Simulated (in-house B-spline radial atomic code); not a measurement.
# Mc⁹²⁺: excited configurations

How much energy does it take to promote electrons of Mc⁹²⁺ to other shells? Each configuration is solved by itself and compared with the reference.

Program: in-house B-spline radial atomic code version 1. Level of theory: Dirac-Hartree-Fock, average of configuration, Fermi nucleus, basis-set limit. These are calculated values, not measurements, unless marked.

## (1) Starting point

```
element       : moscovium (Z = 115)
charge        : +92
electrons     : 23
configuration : [Ar] 3d5
Hamiltonian   : Dirac-Coulomb
nucleus       : Fermi, rms radius 6.104 fm
```

The outer shells:

[Ar] 3d5
```
[Ar] core
3d [↑ ][↑ ][↑ ][↑ ][↑ ]
```

The boxes draw the filling by Hund's rule, which heavy ions in jj coupling don't follow; these runs average over all states of the configuration.

The configuration is taken from the isoelectronic series, and need not be the lowest at this charge.

Input settings:

```ini
Z = 115
electrons = 23.0
configuration = [Ar] 3d5
hamiltonian = dirac
method = hf
spin_polarised = False
nucleus = fermi
rms_radius = 6.103572572549927
mass_number = 290
atomic_mass = 290.196235
speed_of_light = 137.035999084
```

This reference run was done before. Its total energy is -40008.503823 hartree, and its levels are (the highest eight at most):

```csv
orbital,occupation,energy (eV),<r> (bohr)
2s1/2,2,-51185.7,0.03799
2p1/2,2,-50197.8,0.02919
2p3/2,4,-37413.7,0.04290
3s1/2,2,-19250.3,0.09862
3p1/2,2,-18803.7,0.09059
3p3/2,4,-15437.2,0.1125
3d3/2,2,-14855.6,0.09518
3d5/2,3,-14280.1,0.1011
```

## (2) Configuration [Ar] 3d3 5p1 5f1

Settings: those of step 1 with these lines changed.

```diff
@@ -2,3 +2,3 @@
 electrons = 23.0
-configuration = [Ar] 3d5
+configuration = [Ar] 3d3 5p1 5f1
 hamiltonian = dirac
```

Main fields of the result record, rounded:

```text
status: converged
iterations: 7
energy [hartree]: {"total": -39314.7293989, "kinetic": 62340.2540258, "nuclear": -104881.720436, "coulomb": 3585.63372904, "exact_exchange": -358.896717548}
breit [hartree]: {"gaunt": 82.80079, "retardation": -7.410594, "frequency_dependence": -2.6996}
qed [hartree]: {"uehling": -37.49771, "wichmann_kroll": 2.400051}
recoil [hartree]: 0.04039124
orbitals [hartree, bohr; first row names the columns]:
  - ["name", "occ", "eps", "<r>"]
  - ["1s1/2", 2.0, -7936.9783, 0.0093148]
  - ["2s1/2", 2.0, -1895.2767, 0.037965]
  - ["2p1/2", 2.0, -1859.1844, 0.029168]
  - ["2p3/2", 4.0, -1388.8282, 0.042832]
  - ["3s1/2", 2.0, -717.17282, 0.09817]
  - ["3p1/2", 2.0, -701.15775, 0.090124]
  - ["3p3/2", 4.0, -575.98338, 0.11179]
  - ["3d3/2", 1.2, -556.43708, 0.094423]
  - ["3d5/2", 1.8, -534.90089, 0.10022]
  - ["5p1/2", 0.33333, -214.86339, 0.31316]
  - ["5p3/2", 0.66667, -192.20966, 0.35151]
  - ["5f5/2", 0.42857, -179.85779, 0.32168]
  - ["5f7/2", 0.57143, -178.17962, 0.32582]
sum_r [bohr^k]: {"-1": 913.179, "1": 2.104422, "2": 0.397875}
energy_minus_base [hartree]: 693.774424
```

It took 0.65 s on 1 thread, shared host.

energy_minus_base is the energy less that of the reference run.

## (3) Configuration [Ar] 3d3 4p1 5g1

Settings: those of step 2 with these lines changed.

```diff
@@ -2,3 +2,3 @@
 electrons = 23.0
-configuration = [Ar] 3d3 5p1 5f1
+configuration = [Ar] 3d3 4p1 5g1
 hamiltonian = dirac
```

Results of the run:

```text
status: converged
iterations: 7
energy [hartree]: {"total": -39435.1485573, "kinetic": 62501.3255909, "nuclear": -105206.968135, "coulomb": 3630.1429485, "exact_exchange": -359.648961213}
breit [hartree]: {"gaunt": 83.09452, "retardation": -7.452287, "frequency_dependence": -2.716341}
qed [hartree]: {"uehling": -37.51309, "wichmann_kroll": 2.401316}
recoil [hartree]: 0.04039263
orbitals [hartree, bohr; first row names the columns]:
  - ["name", "occ", "eps", "<r>"]
  - ["1s1/2", 2.0, -7934.3421, 0.009315]
  - ["2s1/2", 2.0, -1893.0834, 0.037969]
  - ["2p1/2", 2.0, -1856.9144, 0.029171]
  - ["2p3/2", 4.0, -1386.7017, 0.042837]
  - ["3s1/2", 2.0, -715.32196, 0.098187]
  - ["3p1/2", 2.0, -699.30267, 0.090141]
  - ["3p3/2", 4.0, -574.18218, 0.11183]
  - ["3d3/2", 1.2, -554.55733, 0.09446]
  - ["3d5/2", 1.8, -533.03841, 0.10025]
  - ["4p1/2", 0.33333, -354.69779, 0.18548]
  - ["4p3/2", 0.66667, -307.80375, 0.2157]
  - ["5g7/2", 0.44444, -175.28019, 0.28857]
  - ["5g9/2", 0.55556, -174.44629, 0.29096]
sum_r [bohr^k]: {"-1": 916.0076, "1": 1.937568, "2": 0.2887351}
energy_minus_base [hartree]: 573.355266
```

Wall time 0.66 s (1 thread, shared host).

## (4) Energies above the reference

| net move | configuration | energy above the reference (eV) | largest <r> (bohr) |
| --- | --- | --- | --- |
| 2×3d → 4p, 5g | [Ar] 3d3 4p1 5g1 | 15601.8 | 0.291 |
| 2×3d → 5f, 5p | [Ar] 3d3 5p1 5f1 | 18878.6 | 0.352 |

What this shows: The lowest of them is 2×3d → 4p, 5g at 15601.8 eV and the highest 2×3d → 5f, 5p at 18878.6 eV. 2 of them lie more than 2 % above the ionisation threshold that Koopmans' theorem gives (14280.1 eV), where such states can decay by emitting an electron. These are averages over configurations, without correlation, not spectroscopic levels.
